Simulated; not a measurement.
# C6H5NO3: the cost of one run

Computed with an electronic-structure code, Gaussian basis. Level: the settings change from run to run.

1 further run of the same task is left out (it didn't finish).

## (1) The relaxed structure

The structure was relaxed beforehand with PBE0-D4 in a triple-zeta def2 set.

SMILES `O=[N+]([O-])c1ccccc1O`, 15 atoms, charge 0, spin multiplicity 1.

Atoms are counted from 1 here; the program's logs count them from 0.

Bond lengths: O1–N2 1.215 Å, N2–O3 1.209 Å, N2–C4 1.460 Å, C4–C5 1.387 Å, C4–C9 1.399 Å, C5–C6 1.380 Å, C5–H11 1.082 Å, C6–C7 1.389 Å, C6–H12 1.082 Å, C7–C8 1.381 Å, C7–H13 1.084 Å, C8–C9 1.394 Å, C8–H14 1.086 Å, C9–O10 1.340 Å, O10–H15 0.962 Å. Angles: O1–N2–O3 125.1°, O1–N2–C4 116.9°, O3–N2–C4 118.0°, N2–C4–C5 117.2°, N2–C4–C9 121.8°, C5–C4–C9 121.1°, C4–C5–C6 120.5°, C4–C5–H11 117.8°, C6–C5–H11 121.6°, C5–C6–C7 119.0°, C5–C6–H12 120.2°, C7–C6–H12 120.7°, C6–C7–C8 120.5°, C6–C7–H13 120.2°, C8–C7–H13 119.3°, C7–C8–C9 121.2°, C7–C8–H14 120.1°, C9–C8–H14 118.6° and more.

## (2) wB97X-V/def2-SVPD

Options: the search for lower states set to full.

Input file in.yaml:

```yaml
crystal:
  periodic: [false, false, false]
  atoms:
    - {symbol: O, position_ang: [0.582511, -2.846083, 1.115163]}
    - {symbol: N, position_ang: [1.132935, -1.955823, 0.498584]}
    - {symbol: O, position_ang: [2.277484, -1.984666, 0.108872]}
    - {symbol: C, position_ang: [0.331499, -0.776384, 0.186141]}
    - {symbol: C, position_ang: [-1.038729, -0.954111, 0.069282]}
    - {symbol: C, position_ang: [-1.858430, 0.107855, -0.252916]}
    - {symbol: C, position_ang: [-1.294377, 1.363487, -0.436677]}
    - {symbol: C, position_ang: [0.067516, 1.547604, -0.300639]}
    - {symbol: C, position_ang: [0.913470, 0.483331, 0.008786]}
    - {symbol: O, position_ang: [2.232281, 0.659709, 0.169970]}
    - {symbol: H, position_ang: [-1.435188, -1.946757, 0.236287]}
    - {symbol: H, position_ang: [-2.925433, -0.039819, -0.357466]}
    - {symbol: H, position_ang: [-1.921517, 2.211755, -0.684977]}
    - {symbol: H, position_ang: [0.500245, 2.534777, -0.432804]}
    - {symbol: H, position_ang: [2.435734, 1.595123, 0.072384]}
basis:
  gaussian: {orbitals: def2-SVPD}
hamiltonian: {xc: {name: wB97X-V}}
scf: {lower_state_search: full}
```

Command:

```sh
$ dft run in.yaml --threads 2 --pin off --events-out ev --progress --plain --max-ram 32768MiB --backend cpu
```

**Question.** How long does this run take on 2 threads of AMD EPYC 7R13, shared host, and how much memory does it need?

About 41 s, with a peak of 0.95 GiB.
